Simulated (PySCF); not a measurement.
# From one method to the next for NaSe⁻, part 3 of 4

PySCF 2.14.0; each run moves one setting of the base script, with the edits that it forces. Earlier steps stand in the parts before.

## 5. Active space 8 electrons in 7 orbitals

Variant 3 changes active space: 8 electrons in 6 orbitals → 8 electrons in 7 orbitals.

input.py reads:

```python
from pyscf import gto, scf, mcscf

mol = gto.M(
    atom='Na 0 0 0; Se 0 0 2.595',
    basis='crenbl',
    ecp={'Na': 'crenbl', 'Se': 'crenbl'},
    charge=-1,
    spin=0,
    verbose=4,
)
mf = scf.RHF(mol)
mf.kernel()
mc = mcscf.CASCI(mf, 7, 8)
mc.kernel()
mc.analyze()
mf.dip_moment()
print('orbital energies (hartree):', mf.mo_energy[..., max(0, mol.nelec[1]-3):mol.nelec[0]+3].round(4))
```

On the command line:

```bash
> OMP_NUM_THREADS=1 python input.py
```

What it wrote:

```text
[... 36 set-up lines left out, the same as in an earlier log ...]
init E= -172.946543948845
  HOMO = -0.336102292715626  LUMO = -0.064927815206401  gap/eV = 7.37903
cycle= 1 E= -178.71889102092  delta_E= -5.77  |g|= 0.641  |ddm|= 1.99
  HOMO = 0.124246861033705  LUMO = 0.163244798990124  gap/eV = 1.06119
cycle= 2 E= -178.81782890134  delta_E= -0.0989  |g|= 0.328  |ddm|= 1.59
  HOMO = -0.0282106533977839  LUMO = 0.153420929806459  gap/eV = 4.94245
cycle= 3 E= -178.848958620525  delta_E= -0.0311  |g|= 0.0493  |ddm|= 0.615
  HOMO = -0.032686715307892  LUMO = 0.162445018500906  gap/eV = 5.30980
cycle= 4 E= -178.849766284537  delta_E= -0.000808  |g|= 0.012  |ddm|= 0.0608
  HOMO = -0.032286108835005  LUMO = 0.164164106679591  gap/eV = 5.34568
cycle= 5 E= -178.849877923939  delta_E= -0.000112  |g|= 0.00602  |ddm|= 0.0289
  HOMO = -0.0331993464007607  LUMO = 0.164323660756814  gap/eV = 5.37487
cycle= 6 E= -178.849908564792  delta_E= -3.06e-05  |g|= 0.00127  |ddm|= 0.023
  HOMO = -0.0334897848241642  LUMO = 0.164261898592165  gap/eV = 5.38110
cycle= 7 E= -178.84991077738  delta_E= -2.21e-06  |g|= 0.000173  |ddm|= 0.0113
  HOMO = -0.0335348368173203  LUMO = 0.164238295684615  gap/eV = 5.38168
cycle= 8 E= -178.849910836092  delta_E= -5.87e-08  |g|= 3.6e-05  |ddm|= 0.00244
  HOMO = -0.0335428091499015  LUMO = 0.164233174331238  gap/eV = 5.38176
cycle= 9 E= -178.849910837787  delta_E= -1.7e-09  |g|= 7.85e-06  |ddm|= 0.00041
  HOMO = -0.0335438929182645  LUMO = 0.164231995229828  gap/eV = 5.38176
cycle= 10 E= -178.849910837855  delta_E= -6.83e-11  |g|= 1.52e-06  |ddm|= 8.68e-05
  HOMO = -0.0335438524440073  LUMO = 0.16423198337035  gap/eV = 5.38175
Extra cycle  E= -178.849910837857  delta_E= -2.1e-12  |g|= 5.96e-07  |ddm|= 9.3e-06
converged SCF energy = -178.849910837857

******** <class 'pyscf.mcscf.casci.CASCI'> ********
CAS (4e+4e, 7o), ncore = 9, nvir = 34
natorb = False
canonicalization = True
sorting_mo_energy = False
******** <class 'pyscf.fci.direct_spin1.FCISolver'> ********
max. cycles = 200
conv_tol = 1e-08
davidson only = False
linear dependence = 1e-12
level shift = 0.001
max iter space = 12
nroots = 1
pspace_size = 400
spin = None
Density matrix diagonal elements [1.99733004 1.99896071 1.99896071 1.71432873 0.24962977 0.03732709
 0.00346295]
CASCI converged
CASCI E = -178.880024447182  E(CI) = -10.5493500688378  S^2 = 0.0000000
Natural occ [1.99896071e+00 1.99896071e+00 1.99784450e+00 1.72743067e+00
 2.72425504e-01 3.27269952e-03 1.10519650e-03]
Natural orbital (expansion on meta-Lowdin AOs) in CAS space

WARN: Weak orthogonality for localized orbitals 2.1390815905359757e-09

               #1        #2        #3        #4        #5
0 Na 2s          0.00000  -0.00000   0.00364  -0.00643   0.00475
0 Na 3s         -0.00000   0.00000  -0.20155   0.75613  -0.60660
0 Na 4s          0.00000  -0.00000   0.00111  -0.02841  -0.08469
0 Na 5s          0.00000  -0.00000   0.00039  -0.05688  -0.13992
0 Na 6s          0.00000  -0.00000   0.00387  -0.04903  -0.02434
0 Na 7s          0.00000  -0.00000   0.00123  -0.00012   0.01443
0 Na 2px        -0.00283  -0.00093   0.00000   0.00000  -0.00000
0 Na 2py        -0.00093   0.00283   0.00000  -0.00000  -0.00000
0 Na 2pz        -0.00000   0.00000  -0.01290   0.00329   0.01138
0 Na 3px         0.02078   0.00684  -0.00000   0.00000  -0.00000
0 Na 3py         0.00684  -0.02078  -0.00000   0.00000   0.00000
0 Na 3pz         0.00000  -0.00000   0.00887  -0.04761  -0.09200
0 Na 4px         0.01566   0.00515  -0.00000   0.00000  -0.00000
0 Na 4py         0.00515  -0.01566  -0.00000   0.00000  -0.00000
0 Na 4pz         0.00000  -0.00000   0.00687  -0.03423  -0.06810
0 Na 5px         0.01074   0.00353  -0.00000   0.00000  -0.00000
0 Na 5py         0.00353  -0.01074  -0.00000  -0.00000  -0.00000
0 Na 5pz         0.00000  -0.00000   0.00457  -0.02556  -0.04750
1 Se 4s         -0.00000   0.00000  -0.95101  -0.15827   0.09146
1 Se 5s         -0.00000   0.00000  -0.03651  -0.08914   0.06575
1 Se 6s          0.00000  -0.00000   0.22937   0.06780  -0.05111
1 Se 4px        -0.00000   0.00000   0.00073   0.03239   0.01111
1 Se 4py         0.20013   0.06584  -0.00000   0.00000   0.00000
1 Se 4pz         0.06584  -0.20013  -0.00000   0.00000   0.00000
1 Se 5px        -0.00000   0.00000  -0.00440   0.08930   0.01556
1 Se 5py        -0.92351  -0.30381   0.00000  -0.00000  -0.00000
1 Se 5pz         0.30381  -0.92351  -0.00000   0.00000   0.00000
1 Se 6px        -0.00000   0.00000  -0.02541   0.60915   0.75717
1 Se 6py         0.09281   0.03053  -0.00000   0.00000  -0.00000
1 Se 6pz        -0.03053   0.09281   0.00000  -0.00000   0.00000
1 Se 3dxy       -0.00000   0.00000  -0.00000  -0.00000  -0.00000
1 Se 3dyz        0.00050  -0.00153  -0.00000  -0.00000  -0.00000
1 Se 3dz^2      -0.00000   0.00000  -0.00089   0.00257  -0.00014
1 Se 3dxz        0.00153   0.00050   0.00000   0.00000   0.00000
1 Se 3dx2-y2    -0.00000  -0.00000   0.00000   0.00000  -0.00000
1 Se 4dxy        0.00000   0.00000  -0.00000   0.00000   0.00000
1 Se 4dyz       -0.00025   0.00076   0.00000   0.00000  -0.00000
1 Se 4dz^2       0.00000  -0.00000   0.00028  -0.00046   0.00103
1 Se 4dxz       -0.00076  -0.00025   0.00000  -0.00000  -0.00000
1 Se 4dx2-y2    -0.00000  -0.00000  -0.00000  -0.00000   0.00000
1 Se 5dxy        0.00000   0.00000   0.00000  -0.00000   0.00000
1 Se 5dyz        0.00027  -0.00082  -0.00000  -0.00000  -0.00000
1 Se 5dz^2       0.00000  -0.00000  -0.00032   0.00058  -0.00100
1 Se 5dxz        0.00082   0.00027  -0.00000   0.00000   0.00000
1 Se 5dx2-y2    -0.00000  -0.00000   0.00000  -0.00000   0.00000
1 Se 6dxy        0.00000   0.00000  -0.00000   0.00000   0.00000
1 Se 6dyz       -0.00036   0.00109   0.00000   0.00000   0.00000
1 Se 6dz^2       0.00000  -0.00000   0.00042  -0.00113   0.00098
1 Se 6dxz       -0.00109  -0.00036   0.00000  -0.00000  -0.00000
1 Se 6dx2-y2    -0.00000  -0.00000  -0.00000  -0.00000   0.00000
               #6        #7
0 Na 2s         -0.00030   0.00026
0 Na 3s          0.09554  -0.02251
0 Na 4s         -0.22115   0.49947
0 Na 5s         -0.13522   0.79671
0 Na 6s          0.09588   0.18120
0 Na 7s         -0.09491  -0.00414
0 Na 2px         0.00000   0.00000
0 Na 2py        -0.00000  -0.00000
0 Na 2pz         0.00043   0.00486
0 Na 3px         0.00000  -0.00000
0 Na 3py         0.00000   0.00000
0 Na 3pz        -0.08324  -0.06677
0 Na 4px         0.00000   0.00000
0 Na 4py         0.00000   0.00000
0 Na 4pz        -0.07331  -0.05278
0 Na 5px         0.00000   0.00000
0 Na 5py         0.00000   0.00000
0 Na 5pz        -0.03365  -0.03154
1 Se 4s         -0.00709   0.00503
1 Se 5s          0.91306   0.21151
1 Se 6s          0.20247   0.05045
1 Se 4px         0.00362  -0.01420
1 Se 4py        -0.00000  -0.00000
1 Se 4pz        -0.00000  -0.00000
1 Se 5px         0.11975  -0.01987
1 Se 5py         0.00000   0.00000
1 Se 5pz        -0.00000  -0.00000
1 Se 6px        -0.05439   0.16105
1 Se 6py         0.00000   0.00000
1 Se 6pz        -0.00000  -0.00000
1 Se 3dxy       -0.00000  -0.00000
1 Se 3dyz       -0.00000  -0.00000
1 Se 3dz^2      -0.00036  -0.00511
1 Se 3dxz       -0.00000  -0.00000
1 Se 3dx2-y2     0.00000   0.00000
1 Se 4dxy       -0.00000  -0.00000
1 Se 4dyz        0.00000   0.00000
1 Se 4dz^2      -0.00098   0.00954
1 Se 4dxz        0.00000   0.00000
1 Se 4dx2-y2     0.00000   0.00000
1 Se 5dxy        0.00000  -0.00000
1 Se 5dyz       -0.00000   0.00000
1 Se 5dz^2       0.00094  -0.00968
1 Se 5dxz       -0.00000   0.00000
1 Se 5dx2-y2     0.00000   0.00000
1 Se 6dxy       -0.00000   0.00000
1 Se 6dyz        0.00000   0.00000
1 Se 6dz^2      -0.00077   0.01046
1 Se 6dxz        0.00000   0.00000
1 Se 6dx2-y2     0.00000   0.00000
<mo_coeff-mcscf|mo_coeff-hf>  1      1        0.99998097
<mo_coeff-mcscf|mo_coeff-hf>  2      2        0.99999998
<mo_coeff-mcscf|mo_coeff-hf>  3      3        0.99766142
<mo_coeff-mcscf|mo_coeff-hf>  4      4        0.99766142
<mo_coeff-mcscf|mo_coeff-hf>  5      5        0.99968123
<mo_coeff-mcscf|mo_coeff-hf>  6      6        0.99968123
<mo_coeff-mcscf|mo_coeff-hf>  7      9        0.99998096
<mo_coeff-mcscf|mo_coeff-hf>  8      7        0.88358365
<mo_coeff-mcscf|mo_coeff-hf>  8      8       -0.46827336
<mo_coeff-mcscf|mo_coeff-hf>  9      7        0.46827336
<mo_coeff-mcscf|mo_coeff-hf>  9      8        0.88358365
<mo_coeff-mcscf|mo_coeff-hf>  10     10       1.00000000
<mo_coeff-mcscf|mo_coeff-hf>  11     11       1.00000000
<mo_coeff-mcscf|mo_coeff-hf>  12     12       1.00000000
<mo_coeff-mcscf|mo_coeff-hf>  13     13       1.00000000
<mo_coeff-mcscf|mo_coeff-hf>  14     14       1.00000000
<mo_coeff-mcscf|mo_coeff-hf>  15     15       1.00000000
<mo_coeff-mcscf|mo_coeff-hf>  16     16       1.00000000
<mo_coeff-mcscf|mo_coeff-hf>  17     17       0.87657790
<mo_coeff-mcscf|mo_coeff-hf>  17     18      -0.48123939
<mo_coeff-mcscf|mo_coeff-hf>  18     17       0.48123939
<mo_coeff-mcscf|mo_coeff-hf>  18     18       0.87657790
<mo_coeff-mcscf|mo_coeff-hf>  19     19       0.99974713
<mo_coeff-mcscf|mo_coeff-hf>  20     20       0.99957063
<mo_coeff-mcscf|mo_coeff-hf>  21     21       0.99855392
<mo_coeff-mcscf|mo_coeff-hf>  22     22       0.99855392
<mo_coeff-mcscf|mo_coeff-hf>  23     23       0.99980915
<mo_coeff-mcscf|mo_coeff-hf>  24     24       0.99848570
<mo_coeff-mcscf|mo_coeff-hf>  25     25       0.61144541
<mo_coeff-mcscf|mo_coeff-hf>  25     26       0.79128634
<mo_coeff-mcscf|mo_coeff-hf>  26     25       0.79128634
<mo_coeff-mcscf|mo_coeff-hf>  26     26      -0.61144541
<mo_coeff-mcscf|mo_coeff-hf>  27     27       0.99848656
<mo_coeff-mcscf|mo_coeff-hf>  28     28       0.93105099
<mo_coeff-mcscf|mo_coeff-hf>  29     29       0.93105099
<mo_coeff-mcscf|mo_coeff-hf>  30     30      -0.52892064
<mo_coeff-mcscf|mo_coeff-hf>  30     31       0.84867032
<mo_coeff-mcscf|mo_coeff-hf>  31     30       0.84867032
<mo_coeff-mcscf|mo_coeff-hf>  31     31       0.52892064
<mo_coeff-mcscf|mo_coeff-hf>  32     32       0.99999783
<mo_coeff-mcscf|mo_coeff-hf>  33     33       0.99860408
<mo_coeff-mcscf|mo_coeff-hf>  34     34       0.99860408
<mo_coeff-mcscf|mo_coeff-hf>  35     35       0.99999836
<mo_coeff-mcscf|mo_coeff-hf>  36     36       0.99999977
<mo_coeff-mcscf|mo_coeff-hf>  37     37       0.99999996
<mo_coeff-mcscf|mo_coeff-hf>  38     38       0.80271601
<mo_coeff-mcscf|mo_coeff-hf>  38     39      -0.59636146
<mo_coeff-mcscf|mo_coeff-hf>  39     38       0.59636146
<mo_coeff-mcscf|mo_coeff-hf>  39     39       0.80271601
<mo_coeff-mcscf|mo_coeff-hf>  40     40       0.78464524
<mo_coeff-mcscf|mo_coeff-hf>  40     41      -0.61994503
<mo_coeff-mcscf|mo_coeff-hf>  41     40       0.61994503
<mo_coeff-mcscf|mo_coeff-hf>  41     41       0.78464524
<mo_coeff-mcscf|mo_coeff-hf>  42     42       0.99339783
<mo_coeff-mcscf|mo_coeff-hf>  43     43       0.99339783
<mo_coeff-mcscf|mo_coeff-hf>  44     44       1.00000000
<mo_coeff-mcscf|mo_coeff-hf>  45     45       0.99999997
<mo_coeff-mcscf|mo_coeff-hf>  46     47       0.96220207
<mo_coeff-mcscf|mo_coeff-hf>  47     46       0.96220207
<mo_coeff-mcscf|mo_coeff-hf>  48     48       0.99840591
<mo_coeff-mcscf|mo_coeff-hf>  49     49       0.99840591
<mo_coeff-mcscf|mo_coeff-hf>  50     50       0.99999997
** Largest CI components **
  [alpha occ-orbitals] [beta occ-orbitals]            CI coefficient
  [0 1 2 3]            [0 1 2 3]                       0.916802971403
  [0 1 2 3]            [0 1 2 4]                      -0.117657943697
  [0 1 2 4]            [0 1 2 3]                      -0.117657943697
  [0 1 2 4]            [0 1 2 4]                      -0.309746049273
  [0 1 2 4]            [0 1 2 5]                      -0.116708315384
  [0 1 2 5]            [0 1 2 4]                      -0.116708315384

WARN: Weak orthogonality for localized orbitals 2.1390815905359757e-09

 ** Mulliken pop on meta-lowdin orthogonal AOs  **
 ** Mulliken pop  **
pop of  0 Na 2s           1.98056
pop of  0 Na 3s           1.16931
pop of  0 Na 4s           0.00399
pop of  0 Na 5s           0.01244
pop of  0 Na 6s           0.01193
pop of  0 Na 7s           0.01098
pop of  0 Na 2px          1.99996
pop of  0 Na 2py          1.99996
pop of  0 Na 2pz          1.99966
pop of  0 Na 3px          0.00098
pop of  0 Na 3py          0.00098
pop of  0 Na 3pz          0.00644
pop of  0 Na 4px          0.00055
pop of  0 Na 4py          0.00055
pop of  0 Na 4pz          0.00342
pop of  0 Na 5px          0.00027
pop of  0 Na 5py          0.00027
pop of  0 Na 5pz          0.00180
pop of  1 Se 4s           1.85279
pop of  1 Se 5s           0.02037
pop of  1 Se 6s           0.11391
pop of  1 Se 4px          0.00185
pop of  1 Se 4py          0.08873
pop of  1 Se 4pz          0.08873
pop of  1 Se 5px          0.01395
pop of  1 Se 5py          1.88939
pop of  1 Se 5pz          1.88939
pop of  1 Se 6px          0.79876
pop of  1 Se 6py          0.01909
pop of  1 Se 6pz          0.01909
pop of  1 Se 3dxy         1.99996
pop of  1 Se 3dyz         1.99996
pop of  1 Se 3dz^2        1.99987
pop of  1 Se 3dxz         1.99996
pop of  1 Se 3dx2-y2      1.99996
pop of  1 Se 4dxy         0.00001
pop of  1 Se 4dyz         0.00001
pop of  1 Se 4dz^2        0.00001
pop of  1 Se 4dxz         0.00001
pop of  1 Se 4dx2-y2      0.00001
pop of  1 Se 5dxy         0.00003
pop of  1 Se 5dyz         0.00003
pop of  1 Se 5dz^2        0.00003
pop of  1 Se 5dxz         0.00003
pop of  1 Se 5dx2-y2      0.00003
pop of  1 Se 6dxy         0.00000
pop of  1 Se 6dyz         0.00000
pop of  1 Se 6dz^2        0.00001
pop of  1 Se 6dxz         0.00000
pop of  1 Se 6dx2-y2      0.00000
 ** Mulliken atomic charges  **
charge of    0Na =     -0.20404
charge of    1Se =     -0.79596
Mulliken spin population analysis on meta-Lowdin AOs:

WARN: Weak orthogonality for localized orbitals 2.1390815905359757e-09

 ** Mulliken pop on meta-lowdin orthogonal AOs  **
 ** Mulliken pop  **
pop of  0 Na 2s           0.00000
pop of  0 Na 3s          -0.00000
pop of  0 Na 4s           0.00000
pop of  0 Na 5s           0.00000
pop of  0 Na 6s           0.00000
pop of  0 Na 7s          -0.00000
pop of  0 Na 2px         -0.00000
pop of  0 Na 2py          0.00000
pop of  0 Na 2pz         -0.00000
pop of  0 Na 3px          0.00000
pop of  0 Na 3py          0.00000
pop of  0 Na 3pz          0.00000
pop of  0 Na 4px         -0.00000
pop of  0 Na 4py          0.00000
pop of  0 Na 4pz          0.00000
pop of  0 Na 5px         -0.00000
pop of  0 Na 5py          0.00000
pop of  0 Na 5pz          0.00000
pop of  1 Se 4s          -0.00000
pop of  1 Se 5s          -0.00000
pop of  1 Se 6s          -0.00000
pop of  1 Se 4px          0.00000
pop of  1 Se 4py          0.00000
pop of  1 Se 4pz         -0.00000
pop of  1 Se 5px          0.00000
pop of  1 Se 5py         -0.00000
pop of  1 Se 5pz         -0.00000
pop of  1 Se 6px          0.00000
pop of  1 Se 6py         -0.00000
pop of  1 Se 6pz         -0.00000
pop of  1 Se 3dxy        -0.00000
pop of  1 Se 3dyz        -0.00000
pop of  1 Se 3dz^2        0.00000
pop of  1 Se 3dxz        -0.00000
pop of  1 Se 3dx2-y2     -0.00000
pop of  1 Se 4dxy         0.00000
pop of  1 Se 4dyz        -0.00000
pop of  1 Se 4dz^2        0.00000
pop of  1 Se 4dxz         0.00000
pop of  1 Se 4dx2-y2      0.00000
pop of  1 Se 5dxy        -0.00000
pop of  1 Se 5dyz         0.00000
pop of  1 Se 5dz^2        0.00000
pop of  1 Se 5dxz        -0.00000
pop of  1 Se 5dx2-y2     -0.00000
pop of  1 Se 6dxy         0.00000
pop of  1 Se 6dyz        -0.00000
pop of  1 Se 6dz^2        0.00000
pop of  1 Se 6dxz         0.00000
pop of  1 Se 6dx2-y2      0.00000
 ** Mulliken atomic charges  **
charge of    0Na =      9.00000
charge of    1Se =     16.00000
spop of 0 Na 2s         0.00000
spop of 0 Na 3s        -0.00000
spop of 0 Na 4s         0.00000
spop of 0 Na 5s         0.00000
spop of 0 Na 6s         0.00000
spop of 0 Na 7s        -0.00000
spop of 0 Na 2px       -0.00000
spop of 0 Na 2py        0.00000
spop of 0 Na 2pz       -0.00000
spop of 0 Na 3px        0.00000
spop of 0 Na 3py        0.00000
spop of 0 Na 3pz        0.00000
spop of 0 Na 4px       -0.00000
spop of 0 Na 4py        0.00000
spop of 0 Na 4pz        0.00000
spop of 0 Na 5px       -0.00000
spop of 0 Na 5py        0.00000
spop of 0 Na 5pz        0.00000
spop of 1 Se 4s        -0.00000
spop of 1 Se 5s        -0.00000
spop of 1 Se 6s        -0.00000
spop of 1 Se 4px        0.00000
spop of 1 Se 4py        0.00000
spop of 1 Se 4pz       -0.00000
spop of 1 Se 5px        0.00000
spop of 1 Se 5py       -0.00000
spop of 1 Se 5pz       -0.00000
spop of 1 Se 6px        0.00000
spop of 1 Se 6py       -0.00000
spop of 1 Se 6pz       -0.00000
spop of 1 Se 3dxy      -0.00000
spop of 1 Se 3dyz      -0.00000
spop of 1 Se 3dz^2      0.00000
spop of 1 Se 3dxz      -0.00000
spop of 1 Se 3dx2-y2   -0.00000
spop of 1 Se 4dxy       0.00000
spop of 1 Se 4dyz      -0.00000
spop of 1 Se 4dz^2      0.00000
spop of 1 Se 4dxz       0.00000
spop of 1 Se 4dx2-y2    0.00000
spop of 1 Se 5dxy      -0.00000
spop of 1 Se 5dyz       0.00000
spop of 1 Se 5dz^2      0.00000
spop of 1 Se 5dxz      -0.00000
spop of 1 Se 5dx2-y2   -0.00000
spop of 1 Se 6dxy       0.00000
spop of 1 Se 6dyz      -0.00000
spop of 1 Se 6dz^2      0.00000
spop of 1 Se 6dxz       0.00000
spop of 1 Se 6dx2-y2    0.00000
Mulliken atomic spins:
spin of  0Na =     -0.00000
spin of  1Se =      0.00000

WARN: System has nonzero charge -1; the dipole moment is origin-dependent.
Location of origin: [0. 0. 0.]

Dipole moment(X, Y, Z, Debye):  0.00000, -0.00000, -15.22484
orbital energies (hartree): [-0.0422 -0.0422 -0.0335  0.1642  0.3087  0.8225]
```

Wall time 1.2 s (1 thread of Arm Neoverse V1, shared host).

This run: E(SCF) = -178.849911 Eh (no change), 10 cycles, E(CAS) − E(SCF) = -0.03011 Eh.

Natural occupations of the active orbitals: 2.00, 2.00, 2.00, 1.73, 0.27, 0.00, 0.00. 2 lie more than 0.1 from a whole number, so several configurations matter.

(Continued in part 4 of 4.)
